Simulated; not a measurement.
**LaHg (CsCl type): a single-point run**

Wanted: a converged single-point run for LaHg (CsCl type), and a check of what comes out. The structure is shown as the input types it.

Program: an electronic-structure code. Level of theory: DFT r2SCAN, scalar-relativistic, plane waves, PAW. These are calculated values, not measurements.

1 further run of the same task is left out (set aside as unsound or not needed).

## Step 1: The system as given

Symmetry: Pm-3m, No. 221, cubic system. The conventional cell has a = 3.900 Å, b = 3.900 Å, c = 3.900 Å, α = 90.00°, β = 90.00°, γ = 90.00°. Around La (site symmetry m-3m) lie 8 Hg at 3.38 Å. Hg (site symmetry m-3m) is surrounded by 8 La at 3.38 Å.

The input asks for a charge of +4 e on the cell.

Structure file:

```
CELL_PARAMETERS angstrom
3.90033 0.00000 0.00000
0.00000 3.90033 0.00000
0.00000 0.00000 3.90033
ATOMIC_POSITIONS crystal
La 0.00000 0.00000 0.00000
Hg 0.50000 0.50000 0.50000
```

## Step 2: Input and run

Input file input.yaml:

```yaml
crystal:
  lattice:
    - [3.9003326402, 0.0, 0.0]
    - [0.0, 3.9003326402, 0.0]
    - [0.0, 0.0, 3.9003326402]
  atoms:
    - { symbol: La, position: [0.0, 0.0, 0.0] }
    - { symbol: Hg, position: [0.5, 0.5, 0.5] }
basis:
  ecutwfc: 500
  ecutrho_ratio: 4
kpoints:
  mp_grid: { grid: [10, 10, 10] }
hamiltonian:
  xc: r2scan
scf:
  occupations: { method: gaussian, width: 0.05 }
  max_iter: 60
output:
  forces: true
  stress: true
total_charge: 4
```

The run is started by

```sh
dft run input.yaml --threads 2 --pin off --max-ram 2662MiB --backend cpu --events-out ev --progress --plain --runs-dir out
```

What happens when this is run?

The run converged and reported no error. It gives a pressure of 47 GPa, which is large; a structure far from rest gives such values too, whatever the setting.

In the input, total_charge is 4. The typed charge changes the electron count, so this is no longer the system that was meant.

To check: delete total_charge (the default then holds).

Of two timed runs behind this (inputs of 2 atoms), the shorter took 5.8 s of wall time and the longer 6.9 s, on 2 threads of Arm Neoverse V1. Among them: r2SCAN single point, 5.8 s. The hosts were shared, and the program was a development build.
